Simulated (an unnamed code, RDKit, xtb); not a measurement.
**C7H7OS+: ranking a sample of isomers**

A sample of isomers of C7H7OS+ (charge +1) is drawn. Aim: find which of them has the lowest free energy at 298.15 K, then its properties. The sample is small against all isomers, and the most stable one of this formula need not be in it.

The funnel: GFN2-xTB relaxations, single points with a density functional, relaxations at r2SCAN-D4/def2-SVP, harmonic vibrations (at GFN2-xTB), and a last energy at a higher level. All values are calculated.

### 1 Drawing up candidates

Isomers were taken from a list of plausible structures; this is a sample, not all of them. That gives 12 candidates.

```tsv
label	SMILES	spin
c193	C#CC[c+]1occ(C)s1	singlet
c265	C#CCSc1c[c+]1OC	singlet
c385	CC(=O)c1ccc[s+]c1	singlet
c483	C#Cc1c([S@](C)=O)[c+]1C	singlet
c655	C#Cc1c[c+]1C[S@](C)=O	singlet
c662	CC(=S)c1cccc[o+]1	singlet
c707	CC#CC[c+]1occs1	singlet
c752	C#Cc1s[cH+]oc1CC	singlet
c782	C1=C(c2co[cH+]s2)CC1	singlet
c788	C=COc1cccc[s+]1	singlet
c890	C=CC(=C)c1co[cH+]s1	singlet
c940	C[C@H](C#[O+])c1cccs1	singlet
```

Candidates are built by distance geometry, with a force field where one applies, in up to four conformers (letters a to d).

### 2 Cheap relaxation of all starts

All 24 starts are relaxed the same way. One of them, c265c (taken from a list of plausible isomers, embedded by distance geometry and MMFF94), in full:

The input, start.xyz:

```xyz
16
c265c
C      2.687053    -2.064210     0.703091
C      1.791238    -1.377197     1.173823
C      0.674998    -0.639025     1.775898
C      0.222847     1.010253    -0.318454
C      0.220126     1.191339    -1.605990
C     -0.213642     2.236184    -0.803595
C     -0.074365     4.538680    -0.549313
O      0.656024     3.323525    -0.717240
S     -0.556631    -0.209244     0.533980
H      3.510180    -2.572809     0.321208
H      1.074070     0.271266     2.251715
H      0.164953    -1.253440     2.549207
H     -0.335555     0.469237    -2.251812
H     -0.624950     4.488266     0.388897
H     -0.761754     4.687069    -1.424461
H      0.639583     5.320931    -0.508859
```

Command:

```sh
$ xtb start.xyz --gfn 2 --opt --chrg 1
```

What it wrote (excerpt; [...] marks lines left out):

```text
* xtb version 6.7.1
[...]
          :  # basis functions                  49          :
[...]
          :  # electrons                        46          :
[...]
          :  Hamiltonian                  GFN2-xTB          :
[...]
          :  net charge                          1          :
          :  unpaired electrons                  0          :
[...]
   *** convergence criteria satisfied after 19 iterations ***
[...]
   *** GEOMETRY OPTIMIZATION CONVERGED AFTER 76 ITERATIONS ***
[...]
   *** convergence criteria satisfied after 3 iterations ***
[...]
         ::                     SUMMARY                     ::
         :::::::::::::::::::::::::::::::::::::::::::::::::::::
         :: total energy             -25.267220104201 Eh    ::
         :: gradient norm              0.000147915787 Eh/a0 ::
         :: HOMO-LUMO gap              2.961633092880 eV    ::
         ::.................................................::
         :: SCC energy               -25.687072187457 Eh    ::
         :: -> isotropic ES            0.093224895050 Eh    ::
         :: -> anisotropic ES         -0.009418047056 Eh    ::
         :: -> anisotropic XC          0.018414902426 Eh    ::
         :: -> dispersion             -0.011804145502 Eh    ::
         :: repulsion energy           0.419852083256 Eh    ::
         :: add. restraining           0.000000000000 Eh    ::
         :: total charge               1.000000000000 e     ::
         :::::::::::::::::::::::::::::::::::::::::::::::::::::
[...]
        23        2.0000           -0.5576402             -15.1742 (HOMO)
        24                         -0.4488022             -12.2125 (LUMO)
[...]
     #   Z          covCN         q      C6AA      α(0)
     1   6          1.909    -0.077    33.196     9.305
     2   6          2.006    -0.022    31.612     9.080
     3   6          3.794    -0.025    21.026     6.530
     4   6          2.936     0.053    26.806     8.491
     5   6          2.891    -0.029    28.712     8.785
     6   6          2.855     0.222    23.338     7.918
     7   6          3.657    -0.007    21.007     6.579
     8   8          1.702    -0.118    16.093     5.416
     9  16          1.994     0.186   133.695    19.461
    10   1          0.928     0.120     1.613     1.986
    11   1          0.925     0.104     1.745     2.066
    12   1          0.925     0.117     1.640     2.003
    13   1          0.927     0.152     1.376     1.834
    14   1          0.924     0.109     1.703     2.041
[...]
molecular dipole:
                 x           y           z       tot (Debye)
 q only:        0.072       2.376      -0.343
   full:        0.064       2.445      -0.371       6.289
molecular quadrupole (traceless):
[...]
          | TOTAL ENERGY              -25.267220104201 Eh   |
          | GRADIENT NORM               0.000147915787 Eh/α |
          | HOMO-LUMO GAP               2.961633092880 eV   |
           -------------------------------------------------
[...]
```

### 3 Distinct minima at GFN2-xTB

24 of the 24 relaxations converged; 2 ended on a minimum already found. 22 distinct structures remain:

```tsv
label	start	SMILES after	spin	energy (kcal/mol)
c662a	drawn	CC(=S)c1cccc[o+]1	singlet	0.0
c662b	drawn	CC(=S)c1cccc[o+]1	singlet	1.6
c385b	drawn	CC(=O)c1ccc[s+]c1	singlet	4.1
c788a	drawn	C=COc1cccc[s+]1	singlet	4.1
c385a	drawn	CC(=O)c1ccc[s+]c1	singlet	4.9
c788b	drawn	C=COc1cccc[s+]1	singlet	5.8
c782b	drawn	C1=C(c2co[cH+]s2)CC1	singlet	8.8
c782a	drawn	C1=C(c2co[cH+]s2)CC1	singlet	9.3
c940b	drawn	C[C@H](C#[O+])c1cccs1	singlet	11.9
c940a	drawn	C[C@H](C#[O+])c1cccs1	singlet	12.5
c707a	drawn	CC#CC[c+]1occs1	singlet	16.5
c193a	drawn	C#CC[c+]1occ(C)s1	singlet	18.2
c890a	drawn	C=CC(=C)c1co[cH+]s1	singlet	20.6
c890b	drawn	C=CC(=C)c1co[cH+]s1	singlet	20.8
c752a	drawn	C#Cc1s[cH+]oc1CC	singlet	20.9
c265c	drawn	C#CCSc1c[c+]1OC	singlet	74.3
c265b	drawn	C#CCSc1c[c+]1OC	singlet	75.8
c265a	drawn	C#CCSc1c[c+]1OC	singlet	79.4
c655c	drawn	C#Cc1c[c+]1C[S@](C)=O	singlet	92.0
c483a	drawn	C#Cc1c([S@](C)=O)[c+]1C	singlet	93.7
c483b	drawn	C#Cc1c([S@](C)=O)[c+]1C	singlet	94.3
c655a	drawn	C#Cc1c[c+]1C[S@](C)=O	singlet	95.9
```

### 4 Screening with a density functional

A choice of the minima (the low ones first, few conformers of a pattern, up to a cap) and the lowest that fell apart get a single point at r2SCAN-D4/def2-SVP on the tight-binding geometry, and one at HF/STO-3G for comparison. The lowest singlets are also tried as triplets at the same geometry (label ending in t). The first, c662a:

The input, input.yaml:

```yaml
crystal:
  periodic: [false, false, false]
  atoms:
    - {symbol: C, position_ang: [-1.133583, -1.053359, 0.647177]}
    - {symbol: C, position_ang: [-0.650477, 0.176791, 1.317655]}
    - {symbol: C, position_ang: [0.644401, 0.703646, 0.919134]}
    - {symbol: C, position_ang: [1.211458, 1.876074, 1.428505]}
    - {symbol: C, position_ang: [2.451109, 2.281276, 0.969227]}
    - {symbol: C, position_ang: [3.110118, 1.501283, 0.008067]}
    - {symbol: C, position_ang: [2.482389, 0.364628, -0.434499]}
    - {symbol: O, position_ang: [1.301527, -0.005332, 0.006285]}
    - {symbol: S, position_ang: [-1.509539, 0.951588, 2.481221]}
    - {symbol: H, position_ang: [-1.216292, -0.896936, -0.429631]}
    - {symbol: H, position_ang: [-0.432819, -1.876449, 0.796472]}
    - {symbol: H, position_ang: [-2.105385, -1.339395, 1.039055]}
    - {symbol: H, position_ang: [0.665405, 2.440791, 2.168803]}
    - {symbol: H, position_ang: [2.905889, 3.185601, 1.344679]}
    - {symbol: H, position_ang: [4.078125, 1.778532, -0.375945]}
    - {symbol: H, position_ang: [2.897569, -0.312098, -1.171192]}
basis:
  gaussian: {orbitals: def2-SVP}
total_charge: 1
magnetization: {spin_polarized: false}
hamiltonian: {xc: {name: r2SCAN}, dispersion: d4}
scf: {lower_state_search: "off"}
```

Command:

```sh
$ dft run input.yaml --threads 4 --pin off --max-ram 7830MiB --events-out events.jsonl --progress --plain --runs-dir runs
```

What it wrote (excerpt; [...] marks lines left out):

```text
Warning: RAYON_NUM_THREADS=4 ignored (pool sized by the plan → 4); use --threads N
Functional definition: r2SCAN
  name "r2SCAN"
[...]
1860 factors; their error is unknown
[...]
mean field -20230.89292519 eV, -743.4716020090 hartree, gradient 3.5e-6 eV, S^2 0.000000; 0 other end points of the search recorded, 0 dependent functions left out
reference -20230.89293581 eV, -743.4716023991 hartree; 36, 36 occupied and 129, 129 virtual orbitals, 1860 factors
Total energy: -20231.01325374 eV, -743.4760240018 hartree
Checks for a lower state left out: stability, starts, cluster_reference, orbital_swaps, neighbouring_geometries, increment
```

It took 3.3 s on 4 threads of Arm Neoverse V1, shared host; peak memory 0.24 GiB.

Relative energies in kcal/mol, each column from its lowest structure that stays in one piece:

```tsv
label	SMILES	spin	GFN2-xTB	HF/STO-3G	r2SCAN-D4/def2-SVP
c385b	CC(=O)c1ccc[s+]c1	singlet	4.1	0.0	0.0
c385a	CC(=O)c1ccc[s+]c1	singlet	4.9	0.1	0.2
c662a	CC(=S)c1cccc[o+]1	singlet	0.0	10.5	11.8
c662b	CC(=S)c1cccc[o+]1	singlet	1.6	11.4	14.7
c788a	C=COc1cccc[s+]1	singlet	4.1	12.5	15.6
c788b	C=COc1cccc[s+]1	singlet	5.8	17.3	18.9
c940a	C[C@H](C#[O+])c1cccs1	singlet	12.5	30.9	21.0
c940b	C[C@H](C#[O+])c1cccs1	singlet	11.9	32.6	22.1
c662at	CC(=S)c1cccc[o+]1	triplet	–	–	32.3
c890b	C=CC(=C)c1co[cH+]s1	singlet	20.8	38.7	38.6
c890a	C=CC(=C)c1co[cH+]s1	singlet	20.6	38.3	39.0
c782b	C1=C(c2co[cH+]s2)CC1	singlet	8.8	18.1	39.1
c782a	C1=C(c2co[cH+]s2)CC1	singlet	9.3	18.6	40.1
c707a	CC#CC[c+]1occs1	singlet	16.5	25.1	47.4
c752a	C#Cc1s[cH+]oc1CC	singlet	20.9	28.1	49.3
c193a	C#CC[c+]1occ(C)s1	singlet	18.2	26.2	49.4
c385bt	CC(=O)c1ccc[s+]c1	triplet	–	–	60.7
```

### 5 Relaxing the best candidates

3 candidates are relaxed at r2SCAN-D4/def2-SVP (chosen among the lowest in one piece, one conformer a pattern). The first, c385b:

The input, input.yaml:

```yaml
basis:
  gaussian: {orbitals: def2-SVP}
crystal:
  periodic: [false, false, false]
  atoms:
    - {symbol: C, position_ang: [0.263195, -1.336192, 2.155822]}
    - {symbol: C, position_ang: [1.379354, -0.969221, 1.240092]}
    - {symbol: C, position_ang: [1.283199, 0.395384, 0.545714]}
    - {symbol: C, position_ang: [0.223018, 1.281410, 0.737257]}
    - {symbol: C, position_ang: [0.153486, 2.517362, 0.097871]}
    - {symbol: C, position_ang: [1.114027, 2.973081, -0.771381]}
    - {symbol: C, position_ang: [2.335832, 0.694574, -0.297811]}
    - {symbol: O, position_ang: [2.334064, -1.657189, 1.009412]}
    - {symbol: S, position_ang: [2.509691, 2.109771, -1.190013]}
    - {symbol: H, position_ang: [-0.682377, -1.362981, 1.617523]}
    - {symbol: H, position_ang: [0.459281, -2.320724, 2.573394]}
    - {symbol: H, position_ang: [0.182062, -0.617289, 2.969169]}
    - {symbol: H, position_ang: [-0.580585, 1.008511, 1.404807]}
    - {symbol: H, position_ang: [-0.698533, 3.153967, 0.294247]}
    - {symbol: H, position_ang: [1.020496, 3.939342, -1.245921]}
    - {symbol: H, position_ang: [3.130205, -0.038125, -0.400757]}
total_charge: 1
hamiltonian: {xc: r2scan, dispersion: d4}
scf: {lower_state_search: off}
relax: {f_tol: 0.006}
```

Command:

```sh
$ dft run input.yaml --threads 4 --pin off --max-ram 7830MiB --events-out events.jsonl --progress --plain --runs-dir runs
```

What it wrote (excerpt; [...] marks lines left out):

```text
Warning: RAYON_NUM_THREADS=4 ignored (pool sized by the plan → 4); use --threads N
[...]
[... 2 set-up lines as earlier in the session ...]
[...]
1860 factors; their error is unknown
[...]
mean field -20231.40265346 eV, -743.4903341773 hartree, gradient 8.4e-6 eV, S^2 0.000000; 0 other end points of the search recorded, 0 dependent functions left out
[...]
reference -20231.40266329 eV, -743.4903345387 hartree; 36, 36 occupied and 129, 129 virtual orbitals, 1860 factors
relax step   1: F+E_penalty+E_count = -20231.52432080 eV  Δ(F+E_penalty+E_count) = +0.000e0 eV  max|allowed force component| = 6.000e-1 eV/Å  Δτ_max = 0.0000 Å  (23 SCF iters, accepted)
[...]
relax step   5: F+E_penalty+E_count = -20231.57287863 eV  Δ(F+E_penalty+E_count) = -2.559e-4 eV  max|allowed force component| = 1.883e-2 eV/Å  Δτ_max = 0.0038 Å  (24 SCF iters, accepted)
[...]
Atom 7 at     2.337200    -1.654945     1.004426 Å, force    -0.000483     0.000176     0.000213 eV/Å
Atom 8 at     2.507056     2.110960    -1.188476 Å, force    -0.003510     0.005554    -0.000932 eV/Å
Atom 9 at    -0.702735    -1.393682     1.645299 Å, force     0.000183    -0.000880     0.000940 eV/Å
Atom 10 at     0.482311    -2.364174     2.578943 Å, force    -0.000147     0.000384     0.000071 eV/Å
Atom 11 at     0.170545    -0.649893     3.004165 Å, force     0.000241     0.000593    -0.000881 eV/Å
Atom 12 at    -0.596574     1.020396     1.406855 Å, force     0.000325    -0.000017    -0.000388 eV/Å
Atom 13 at    -0.714565     3.193874     0.280038 Å, force     0.000134    -0.000616     0.000286 eV/Å
Atom 14 at     1.047072     3.971093    -1.280735 Å, force     0.002547    -0.001689    -0.000702 eV/Å
Atom 15 at     3.155386    -0.044423    -0.412046 Å, force     0.000053    -0.001161     0.000604 eV/Å
Dipole moment:    -0.550536     0.945790    -0.169923 e Å
Checks for a lower state left out: stability, starts, cluster_reference, orbital_swaps, neighbouring_geometries, increment
```

Wall time 21 s (4 threads of Arm Neoverse V1, shared host); peak memory 0.25 GiB.

Energy change by step (eV): 0.0000, -0.0447, -0.0483, -0.0482, -0.0486, -0.0486.

After the run. Bond lengths: C1–C2 1.496 Å, C2–C3 1.540 Å, C3–C4 1.404 Å, C4–C5 1.404 Å, C5–C6 1.384 Å, C3–C7 1.392 Å, C2–O8 1.208 Å, C6–S9 1.697 Å, C7–S9 1.683 Å, C1–H10 1.103 Å, C1–H11 1.097 Å, C1–H12 1.103 Å, C4–H13 1.094 Å, C5–H14 1.094 Å, C6–H15 1.096 Å, C7–H16 1.099 Å. Some angles: C1–C2–C3 118.3°, C1–C2–O8 124.4°, C3–C2–O8 117.3°, C2–C3–C4 123.6°, C2–C3–C7 114.8°, C4–C3–C7 121.6°, C3–C4–C5 123.3°, C4–C5–C6 122.9°, C5–C6–S9 123.7°, C3–C7–S9 124.9°.

### 6 Ranking at r2SCAN-D4/def2-SVP

```tsv
label	spin	r2SCAN-D4/def2-SVP (kcal/mol)	r2SCAN-D4/def2-SVP, relaxed (kcal/mol)	time
c385b	singlet	0.0	0.0	21 s
c662a	singlet	11.8	11.2	21 s
c788a	singlet	15.6	15.5	84 s
```

c385b: Bond lengths: C1–C2 1.496 Å, C2–C3 1.540 Å, C3–C4 1.404 Å, C4–C5 1.404 Å, C5–C6 1.384 Å, C3–C7 1.392 Å, C2–O8 1.208 Å, C6–S9 1.697 Å, C7–S9 1.683 Å, C1–H10 1.103 Å, C1–H11 1.097 Å, C1–H12 1.103 Å, C4–H13 1.094 Å, C5–H14 1.094 Å, C6–H15 1.096 Å, C7–H16 1.099 Å. Some angles: C1–C2–C3 118.3°, C1–C2–O8 124.4°, C3–C2–O8 117.3°, C2–C3–C4 123.6°, C2–C3–C7 114.8°, C4–C3–C7 121.6°, C3–C4–C5 123.3°, C4–C5–C6 122.9°, C5–C6–S9 123.7°, C3–C7–S9 124.9°.

c662a: Bond lengths: C1–C2 1.493 Å, C2–C3 1.477 Å, C3–C4 1.394 Å, C4–C5 1.394 Å, C5–C6 1.406 Å, C6–C7 1.375 Å, C3–O8 1.344 Å, C7–O8 1.330 Å, C2–S9 1.637 Å, C1–H10 1.104 Å, C1–H11 1.104 Å, C1–H12 1.095 Å, C4–H13 1.093 Å, C5–H14 1.094 Å, C6–H15 1.092 Å, C7–H16 1.093 Å. Some angles: C1–C2–C3 116.8°, C1–C2–S9 124.6°, C3–C2–S9 118.7°, C2–C3–C4 127.3°, C2–C3–O8 114.0°, C4–C3–O8 118.7°, C3–C4–C5 119.3°, C4–C5–C6 119.8°, C5–C6–C7 118.0°, C6–C7–O8 121.0°. A long bond or contact: C4–S9 3.125 Å.

c788a: Bond lengths: C1–C2 1.329 Å, C3–C4 1.405 Å, C4–C5 1.383 Å, C5–C6 1.415 Å, C6–C7 1.370 Å, C2–O8 1.398 Å, C3–O8 1.310 Å, C3–S9 1.736 Å, C7–S9 1.713 Å, C1–H10 1.091 Å, C1–H11 1.093 Å, C2–H12 1.095 Å, C4–H13 1.094 Å, C5–H14 1.094 Å, C6–H15 1.094 Å, C7–H16 1.095 Å. Some angles: C1–C2–O8 118.9°, C3–C4–C5 123.5°, C4–C3–O8 117.8°, C4–C3–S9 122.6°, O8–C3–S9 119.5°, C4–C5–C6 123.6°, C5–C6–C7 122.4°, C6–C7–S9 125.1°, C2–O8–C3 123.4°, C3–S9–C7 102.8°.

### 7 Harmonic analysis of the finalists

The lowest few in one piece go on as finalists. In this search the thermal terms come from GFN2-xTB at its own nearest minimum. The first, c385b:

The input, start.xyz:

```xyz
16
c385b
C      0.265359    -1.368736     2.173054
C      1.370505    -0.972045     1.246029
C      1.280413     0.397060     0.546803
C      0.218309     1.296154     0.731141
C      0.144092     2.542839     0.089085
C      1.116072     2.996061    -0.785533
C      2.345970     0.691141    -0.299621
O      2.337200    -1.654945     1.004426
S      2.507056     2.110960    -1.188476
H     -0.702735    -1.393682     1.645299
H      0.482311    -2.364174     2.578943
H      0.170545    -0.649893     3.004165
H     -0.596574     1.020396     1.406855
H     -0.714565     3.193874     0.280038
H      1.047072     3.971093    -1.280735
H      3.155386    -0.044423    -0.412046
```

Command:

```sh
$ xtb start.xyz --gfn 2 --ohess tight --chrg 1
```

What it wrote (excerpt; [...] marks lines left out):

```text
* xtb version 6.7.1
[...]
          :  # basis functions                  49          :
[...]
          :  # electrons                        46          :
[...]
          :  Hamiltonian                  GFN2-xTB          :
[...]
          :  net charge                          1          :
          :  unpaired electrons                  0          :
[...]
   *** convergence criteria satisfied after 13 iterations ***
[...]
   *** GEOMETRY OPTIMIZATION CONVERGED AFTER 6 ITERATIONS ***
[...]
   *** convergence criteria satisfied after 3 iterations ***
[...]
         ::                     SUMMARY                     ::
         :::::::::::::::::::::::::::::::::::::::::::::::::::::
         :: total energy             -25.379092365908 Eh    ::
         :: gradient norm              0.000156485920 Eh/a0 ::
         :: HOMO-LUMO gap              1.334154097976 eV    ::
         ::.................................................::
         :: SCC energy               -25.746157203310 Eh    ::
         :: -> isotropic ES            0.116550216189 Eh    ::
         :: -> anisotropic ES         -0.012190232945 Eh    ::
         :: -> anisotropic XC          0.013282942554 Eh    ::
         :: -> dispersion             -0.012942614421 Eh    ::
         :: repulsion energy           0.367064837403 Eh    ::
         :: add. restraining           0.000000000000 Eh    ::
         :: total charge               1.000000000000 e     ::
         :::::::::::::::::::::::::::::::::::::::::::::::::::::
[...]
        23        2.0000           -0.5600749             -15.2404 (HOMO)
        24                         -0.5110455             -13.9063 (LUMO)
[...]
molecular dipole:
                 x           y           z       tot (Debye)
 q only:        1.910       3.399      -0.106
   full:        1.743       3.555      -0.085      10.065
molecular quadrupole (traceless):
[...]
          | TOTAL ENERGY              -25.379092365910 Eh   |
          | TOTAL ENTHALPY            -25.251930835707 Eh   |
          | TOTAL FREE ENERGY         -25.296401102699 Eh   |
          | GRADIENT NORM               0.000156754291 Eh/α |
[...]
```

### 8 Thermal terms of the finalists

As xtb prints them, at 298.15 K, with its own treatment of low modes:

```tsv
label	SMILES	spin	lowest mode (cm⁻¹)	zero-point (kcal/mol)	G − E (kcal/mol)
c385b	CC(=O)c1ccc[s+]c1	singlet	3i	73.7	51.9
c662a	CC(=S)c1cccc[o+]1	singlet	43	74.2	52.9
c788a	C=COc1cccc[s+]1	singlet	53	73.4	52.1
```

c385b keeps an imaginary mode, a small one that points to a nearly free motion; the harmonic terms are rough for it.

### 9 The final energy

Single points at CCSD(T)/def2-SVP + MP2/def2-TZVPP - MP2/def2-SVP on the refined geometries decide the order.

c385b, CCSD(T)/def2-SVP:

The input, input.yaml:

```yaml
crystal:
  periodic: [false, false, false]
  atoms:
    - {symbol: C, position_ang: [0.265359, -1.368736, 2.173054]}
    - {symbol: C, position_ang: [1.370505, -0.972045, 1.246029]}
    - {symbol: C, position_ang: [1.280413, 0.397060, 0.546803]}
    - {symbol: C, position_ang: [0.218309, 1.296154, 0.731141]}
    - {symbol: C, position_ang: [0.144092, 2.542839, 0.089085]}
    - {symbol: C, position_ang: [1.116072, 2.996061, -0.785533]}
    - {symbol: C, position_ang: [2.345970, 0.691141, -0.299621]}
    - {symbol: O, position_ang: [2.337200, -1.654945, 1.004426]}
    - {symbol: S, position_ang: [2.507056, 2.110960, -1.188476]}
    - {symbol: H, position_ang: [-0.702735, -1.393682, 1.645299]}
    - {symbol: H, position_ang: [0.482311, -2.364174, 2.578943]}
    - {symbol: H, position_ang: [0.170545, -0.649893, 3.004165]}
    - {symbol: H, position_ang: [-0.596574, 1.020396, 1.406855]}
    - {symbol: H, position_ang: [-0.714565, 3.193874, 0.280038]}
    - {symbol: H, position_ang: [1.047072, 3.971093, -1.280735]}
    - {symbol: H, position_ang: [3.155386, -0.044423, -0.412046]}
basis:
  gaussian: {orbitals: def2-SVP}
total_charge: 1
correlation: {method: ccsd_t, frozen_orbitals: {S: 5, C: 1, H: 0, O: 1}}
```

Command:

```sh
$ dft run input.yaml --threads 4 --pin off --max-ram 7830MiB --events-out events.jsonl --progress --plain --runs-dir runs
```

What it wrote (excerpt; [...] marks lines left out):

```text
Warning: RAYON_NUM_THREADS=4 ignored (pool sized by the plan → 4); use --threads N
Functional definition: HF
  name "HF"
[...]
1676 factors; integrals over basis functions are off by at most 1.2e-3 eV
[...]
mean field -20160.84949682 eV, -740.8975534934 hartree, gradient 2.9e-6 eV, S^2 0.000000; 0 other end points of the search recorded, 0 dependent functions left out; unrestricted orbitals would lower it
13 core orbitals not correlated: weight in the atoms' cores, before any rotation towards them, 1.000 or more for the frozen orbitals, at most 0.000 for the correlated occupied ones
reference -20160.84949682 eV, -740.8975534934 hartree; 23, 23 occupied and 129, 129 virtual orbitals, 1676 factors
second order -33.15189442 eV of doubles, -0.00000000 eV of singles
cycle   1  -33.32159816 eV  change   -1.7e-1 eV  update   1.6e-1
[...]
cycle  12  -34.60872008 eV  change   -7.9e-6 eV  update   9.2e-6
perturbative correction -1.53451230 eV, -0.0563922868 hartree
Total energy: -20196.99272919 eV, -742.2257927845 hartree
```

Wall time 80 s (4 threads of Arm Neoverse V1, shared host); peak memory 1.9 GiB.

(Continued in part 2 of 2.)
